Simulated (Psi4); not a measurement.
# SnH2F (SMILES [F][SnH2]): UMS2h/def2-TZVPP (core potential), part 2 of 2

Psi4 1.11. Earlier steps stand in the parts before.

### Step 3. The quartet at the same level

fh2sn.xyz reads:

```xyz
4
FH2Sn
F     -1.552600    -0.190000     0.640700
Sn     0.028300    -0.242200    -0.468300
H      1.184100    -1.054400     0.524100
H      0.395700     1.426200    -0.716700
```

calc.py reads:

```python
import psi4

psi4.set_memory('1600 MB')
psi4.set_num_threads(1)
psi4.set_output_file('fh2sn.out', False)

with open('fh2sn.xyz') as f:
    atoms = ''.join(f.readlines()[2:])
molecule = psi4.geometry('0 4\n' + atoms + 'no_reorient\nno_com')

psi4.set_options({
    'basis': 'def2-TZVPP',
    'reference': 'uks',
    'scf_type': 'direct',
})

e_tot, wfn = psi4.energy("ms2h", return_wfn=True)
psi4.oeprop(wfn, "NO_OCCUPATIONS", title="MS2H")
print('E =', round(e_tot, 9))
```

Command:

```
$ python calc.py
```

fh2sn.out:

```text
Psi4 1.11 release

   => Loading Basis Set <=

    Name: DEF2-TZVPP
    Role: ORBITAL
    Keyword: BASIS

    !!!  WARNING: ECP capability is in beta. Please check occupations closely.  !!!

         ---------------------------------------------------------
                                   SCF
                              UKS Reference
                        1 Threads,   1525 MiB Core
         ---------------------------------------------------------

  ==> Geometry <==

    Molecular point group: c1
    Full point group: C1

    Geometry (in Angstrom), charge = 0, multiplicity = 4:

       Center              X                  Y                   Z               Mass
    ------------   -----------------  -----------------  -----------------  -----------------
         F           -1.552600000000    -0.190000000000     0.640700000000    18.998403162730
         SN           0.028300000000    -0.242200000000    -0.468300000000   119.902201630000
         H            1.184100000000    -1.054400000000     0.524100000000     1.007825032230
         H            0.395700000000     1.426200000000    -0.716700000000     1.007825032230

  Running in c1 symmetry.

  Rotational constants: A =      0.54667  B =      0.25315  C =      0.18929 [cm^-1]
  Rotational constants: A =  16388.64503  B =   7589.28810  C =   5674.85161 [MHz]
  Nuclear repulsion =   71.224961374238049

  Charge       = 0
  Multiplicity = 4
  Electrons    = 33
  Nalpha       = 18
  Nbeta        = 15

  ==> Algorithm <==

  SCF Algorithm Type is DIRECT.
  DIIS enabled.
  MOM disabled.
  Fractional occupation disabled.
  Guess Type is SAD.
  Energy threshold   = 1.00e-06
  Density threshold  = 1.00e-06
  Integral threshold = 1.00e-12

  ==> Primary Basis <==

  Basis Set: DEF2-TZVPP
    Blend: DEF2-TZVPP
    Number of shells: 39
    Number of basis functions: 109
    Number of Cartesian functions: 125
    Spherical Harmonics?: true
    Max angular momentum: 3

  Core potential: DEF2-TZVPP
    Number of shells: 4
    Number of ECP primitives: 18
    Number of ECP core electrons: 28
    Max angular momentum: 3

  ==> DFT Potential <==

   => LibXC <=

    Version 7.1.2

   => Composite Functional: MGGA_MS2H <=

   MGGA_MS2h Hybrid Meta-GGA XC Functional

    Deriv               =              1
    GGA                 =           TRUE
    Meta                =           TRUE

    Exchange Hybrid     =           TRUE
    MP2 Hybrid          =          FALSE

   => Exchange Functionals <=

    1.0000   XC_HYB_MGGA_X_MS2H

   => Exact (HF) Exchange <=

    0.0900               HF

   => Correlation Functionals <=

    1.0000   XC_GGA_C_REGTPSS

   => LibXC Density Thresholds  <==

    XC_GGA_C_REGTPSS:  1.00E-15
    XC_HYB_MGGA_X_MS2H:  1.00E-15

   => Molecular Quadrature <=

    Radial Scheme          =       TREUTLER
    Pruning Scheme         =           NONE
    Nuclear Scheme         =       TREUTLER

    Blocking Scheme        =         OCTREE
    BS radius alpha        =              1
    Pruning alpha          =              1
    Radial Points          =             75
    Spherical Points       =            302
    Total Points           =          87626
    Total Blocks           =            706
    Max Points             =            256
    Max Functions          =            109
    Weights Tolerance      =       1.00E-15

   => Loading Basis Set <=

    Name: (DEF2-TZVPP AUX)
    Role: JKFIT
    Keyword: DF_BASIS_SCF

  Starting with a DF guess...

  ==> Integral Setup <==

  DFHelper Memory: AOs need 0.033 GiB; user supplied 0.575 GiB.
  SCF_SUBTYPE=INCORE selected. In-core MEM_DF algorithm will be used.
  Using in-core AOs.

  ==> MemDFJK: Density-Fitted J/K Matrices <==

    J tasked:                   Yes
    K tasked:                   Yes
    wK tasked:                   No
    Memory [MiB]:               588
    Algorithm:                 Core
    Schwarz Cutoff:           1E-12
    Mask sparsity (%):       0.6060
    Fitting Condition:        1E-10

   => Auxiliary Basis Set <=

  Basis Set: (DEF2-TZVPP AUX)
    Blend: DEF2-UNIVERSAL-JKFIT
    Number of shells: 83
    Number of basis functions: 331
    Number of Cartesian functions: 442
    Spherical Harmonics?: true
    Max angular momentum: 5

  Cached 100.0% of DFT collocation blocks in 0.543 [GiB].

  Minimum eigenvalue in the overlap matrix is 3.8805477923E-03.
  Reciprocal condition number of the overlap matrix is 8.7713712151E-04.
    Using symmetric orthogonalization.

  ==> Pre-Iterations <==

  SCF Guess: Superposition of Atomic Densities via on-the-fly atomic UHF (no occupation information).

 WARNING: Atomic UHF is not converging! Try casting from a smaller basis or call Rob at CCMST.
   -------------------------
    Irrep   Nso     Nmo
   -------------------------
     A        109     109
   -------------------------
    Total     109     109
   -------------------------

  ==> Iterations <==

                           Total Energy        Delta E     RMS |[F,P]|

   @DF-UKS iter SAD:  -313.87635657873477   -3.13876e+02   0.00000e+00
   @DF-UKS iter   1:  -314.86411536036547   -9.87759e-01   7.01466e-03 ADIIS/DIIS
   @DF-UKS iter   2:  -313.55642015887577    1.30770e+00   1.74135e-02 ADIIS/DIIS
   @DF-UKS iter   3:  -314.99161593498383   -1.43520e+00   4.85884e-03 ADIIS/DIIS
   @DF-UKS iter   4:  -315.09051282147357   -9.88969e-02   1.97454e-03 ADIIS/DIIS
   @DF-UKS iter   5:  -315.10124915573084   -1.07363e-02   9.67115e-04 ADIIS/DIIS
   @DF-UKS iter   6:  -315.10611890470796   -4.86975e-03   1.66321e-04 ADIIS/DIIS
   @DF-UKS iter   7:  -315.10617280806844   -5.39034e-05   1.20100e-04 ADIIS/DIIS
   @DF-UKS iter   8:  -315.10624940631141   -7.65982e-05   3.03670e-05 DIIS
   @DF-UKS iter   9:  -315.10625569667144   -6.29036e-06   8.09807e-06 DIIS
   @DF-UKS iter  10:  -315.10625739114181   -1.69447e-06   3.35149e-06 DIIS
   @DF-UKS iter  11:  -315.10625776519691   -3.74055e-07   6.32805e-06 DIIS
   @DF-UKS iter  12:  -315.10625800804746   -2.42851e-07   3.47468e-06 DIIS
   @DF-UKS iter  13:  -315.10625807615111   -6.81036e-08   9.99616e-07 DIIS

  DF guess converged.

  ==> DirectJK: Integral-Direct J/K Matrices <==

    J tasked:                  Yes
    K tasked:                  Yes
    wK tasked:                  No
    Integrals threads:           1
    Screening Type:           CSAM
    Screening Cutoff:        1E-12
    Incremental Fock:           No

   @UKS iter  14:  -315.10622570972890   -3.15106e+02   1.07568e-05 DIIS
   @UKS iter  15:  -315.10622576955637   -5.98275e-08   5.92635e-07 DIIS
  Energy and wave function converged.

  ==> Post-Iterations <==

   Electrons on quadrature grid:
      Nalpha   =   17.9999996978 ; deviation = -3.022e-07
      Nbeta    =   15.0000002041 ; deviation = 2.041e-07
      Ntotal   =   32.9999999019 ; deviation = -9.811e-08

   @Spin Contamination Metric:   1.155581507E-02
   @S^2 Expected:                3.750000000E+00
   @S^2 Observed:                3.761555815E+00
   @S   Expected:                1.500000000E+00
   @S   Observed:                1.500000000E+00

    Orbital Energies [Eh]
    ---------------------

    Alpha Occupied:

       1A    -24.601415     2A     -5.126952     3A     -3.456505
       4A     -3.456072     5A     -3.450192     6A     -1.195975
       7A     -1.026503     8A     -1.022965     9A     -1.016214
      10A     -1.014875    11A     -1.008947    12A     -0.552795
      13A     -0.446987    14A     -0.434118    15A     -0.406836
      16A     -0.403310    17A     -0.256091    18A     -0.103161

    Alpha Virtual:

      19A     -0.036894    20A     -0.009362    21A      0.065931
      22A      0.075232    23A      0.105502    24A      0.127789
      25A      0.139250    26A      0.145597    27A      0.174762
      28A      0.256616    29A      0.297215    30A      0.307103
      31A      0.368585    32A      0.476111    33A      0.543081
      34A      0.547175    35A      0.582196    36A      0.592757
      37A      0.620423    38A      0.637014    39A      0.662799
      40A      0.725541    41A      0.739703    42A      0.775061
      43A      0.848035    44A      0.860593    45A      0.901543
      46A      0.949497    47A      0.961797    48A      0.968177
      49A      1.011503    50A      1.033797    51A      1.050899
      52A      1.063706    53A      1.083937    54A      1.162377
      55A      1.453975    56A      1.527813    57A      1.979568
      58A      1.981455    59A      2.129666    60A      2.134245
      61A      2.171656    62A      2.263391    63A      2.280330
      64A      2.291241    65A      2.348698    66A      2.422499
      67A      2.433959    68A      2.461184    69A      2.599257
      70A      2.611038    71A      3.156460    72A      3.193273
      73A      3.204573    74A      3.227008    75A      3.238223
      76A      3.299264    77A      3.302224    78A      3.314838
      79A      3.336633    80A      3.380926    81A      3.417869
      82A      3.670713    83A      3.686720    84A      3.734129
      85A      3.781343    86A      3.799362    87A      3.848268
      88A      3.886003    89A      4.069974    90A      4.430835
      91A      4.530977    92A      7.050435    93A      7.053559
      94A      7.056026    95A      7.059311    96A      7.070432
      97A      7.083063    98A      7.094722    99A      8.392326
     100A      8.402637   101A      8.550285   102A      8.560371
     103A      8.817580   104A     36.256306   105A     36.823447
     106A     36.940761   107A     37.045150   108A     56.783616
     109A    113.593995

    Beta Occupied:

       1A    -24.586119     2A     -5.123198     3A     -3.454253
       4A     -3.452444     5A     -3.446572     6A     -1.154331
       7A     -1.017534     8A     -1.016376     9A     -1.010141
      10A     -1.008455    11A     -0.998182    12A     -0.501944
      13A     -0.395798    14A     -0.387168    15A     -0.365600

    Beta Virtual:

      16A     -0.295765    17A     -0.145466    18A     -0.028736
      19A      0.011305    20A      0.043938    21A      0.093227
      22A      0.105003    23A      0.140140    24A      0.158406
      25A      0.182715    26A      0.197086    27A      0.223162
      28A      0.287309    29A      0.324104    30A      0.348684
      31A      0.420085    32A      0.529575    33A      0.577746
      34A      0.592488    35A      0.615288    36A      0.625763
      37A      0.649756    38A      0.663816    39A      0.685054
      40A      0.753485    41A      0.786367    42A      0.805210
      43A      0.880712    44A      0.903640    45A      0.944514
      46A      0.980863    47A      0.998556    48A      1.011673
      49A      1.039745    50A      1.079515    51A      1.083703
      52A      1.100254    53A      1.118551    54A      1.185564
      55A      1.488354    56A      1.568648    57A      2.002241
      58A      2.005325    59A      2.148397    60A      2.149631
      61A      2.196268    62A      2.282803    63A      2.302601
      64A      2.307756    65A      2.366524    66A      2.448499
      67A      2.448704    68A      2.539790    69A      2.631328
      70A      2.695359    71A      3.232826    72A      3.259090
      73A      3.261612    74A      3.275918    75A      3.290650
      76A      3.338505    77A      3.349001    78A      3.389284
      79A      3.406742    80A      3.466392    81A      3.511452
      82A      3.732024    83A      3.748927    84A      3.803631
      85A      3.843968    86A      3.866845    87A      3.910811
      88A      3.953589    89A      4.104650    90A      4.491025
      91A      4.585140    92A      7.073058    93A      7.075482
      94A      7.075880    95A      7.085940    96A      7.097578
      97A      7.109704    98A      7.122365    99A      8.428501
     100A      8.442373   101A      8.583579   102A      8.599280
     103A      8.851051   104A     36.260282   105A     36.825248
     106A     36.941885   107A     37.046670   108A     56.778076
     109A    113.595058

    Final Occupation by Irrep:
              A
    DOCC [    15 ]
    SOCC [     3 ]
    NA   [    18 ]
    NB   [    15 ]

  @UKS Final Energy:  -315.10622576955637

   => Energetics <=

    Nuclear Repulsion Energy =             71.2249613742380490
    One-Electron Energy =                -658.3120660464154525
    Two-Electron Energy =                 298.6384834630439968
    DFT Exchange-Correlation Energy =     -26.6576045604230245
    Empirical Dispersion Energy =           0.0000000000000000
    VV10 Nonlocal Energy =                  0.0000000000000000
    Total Energy =                       -315.1062257695563744

  UHF NO Occupations:
  HONO-2 :   16  A 1.0000000
  HONO-1 :   17  A 1.0000000
  HONO-0 :   18  A 1.0000000
  LUNO+0 :   19  A 0.0031767
  LUNO+1 :   20  A 0.0020497
  LUNO+2 :   21  A 0.0002549
  LUNO+3 :   22  A 0.0000830

Computation Completed

Properties will be evaluated at   0.000000,   0.000000,   0.000000 [a0]

Properties computed using the SCF density matrix

 Multipole Moments:

 ------------------------------------------------------------------------------------
     Multipole            Electronic (a.u.)      Nuclear  (a.u.)        Total (a.u.)
 ------------------------------------------------------------------------------------

 L = 1.  Multiply by 2.5417464519 to convert [e a0] to [Debye]
 Dipole X            :         22.7020232          -22.2439662            0.4580570
 Dipole Y            :         12.7508996          -12.5980482            0.1528514
 Dipole Z            :          8.9508428           -8.9363259            0.0145169
 Magnitude           :                                                    0.4831050

 ------------------------------------------------------------------------------------

	total time  =         12 seconds =       0.20 minutes

Properties will be evaluated at   0.000000,   0.000000,   0.000000 [a0]

Properties computed using the MS2H density matrix

  Natural Orbital Occupations:

  Alpha Occupations:
  HONO-2 :   16  A    1.000
  HONO-1 :   17  A    1.000
  HONO-0 :   18  A    1.000
  LUNO+0 :   19  A    0.000
  LUNO+1 :   20  A    0.000
  LUNO+2 :   21  A    0.000
  LUNO+3 :   22  A    0.000

  Beta Occupations:
  HONO-2 :   13  A    1.000
  HONO-1 :   14  A    1.000
  HONO-0 :   15  A    1.000
  LUNO+0 :   16  A    0.000
  LUNO+1 :   17  A    0.000
  LUNO+2 :   18  A    0.000
  LUNO+3 :   19  A    0.000

  Total Occupations:
  HONO-2 :   13  A    2.000
  HONO-1 :   14  A    2.000
  HONO-0 :   15  A    2.000
  LUNO+0 :   16  A    1.000
  LUNO+1 :   17  A    1.000
  LUNO+2 :   18  A    1.000
  LUNO+3 :   19  A    0.000
```

On the terminal:

```text
E = -315.10622577
```

Run time: 13 s. Hardware: 1 thread of Intel Xeon 6975P-C (Granite Rapids), shared host; peak memory 0.79 GiB.

### Step 4. What came out

The summary covers parts 1 to 2.

Level: UMS2h/def2-TZVPP (core potential).

```
                                        quantity          value
                           doublet: total energy  -315.33690 Eh
                          doublet: dipole moment         2.51 D
     doublet: HOMO energy (highest over α and β)       -6.30 eV
      doublet: LUMO energy (lowest over α and β)       -4.04 eV
                                   doublet: ⟨S²⟩          0.753
                           quartet: total energy  -315.10623 Eh
                          quartet: dipole moment         1.23 D
     quartet: HOMO energy (highest over α and β)       -2.81 eV
                                   quartet: ⟨S²⟩          3.762
vertical energy of the quartet above the doublet       6.277 eV
```

In words: At this shape the quartet lies 6.28 eV (145 kcal/mol) above the doublet.
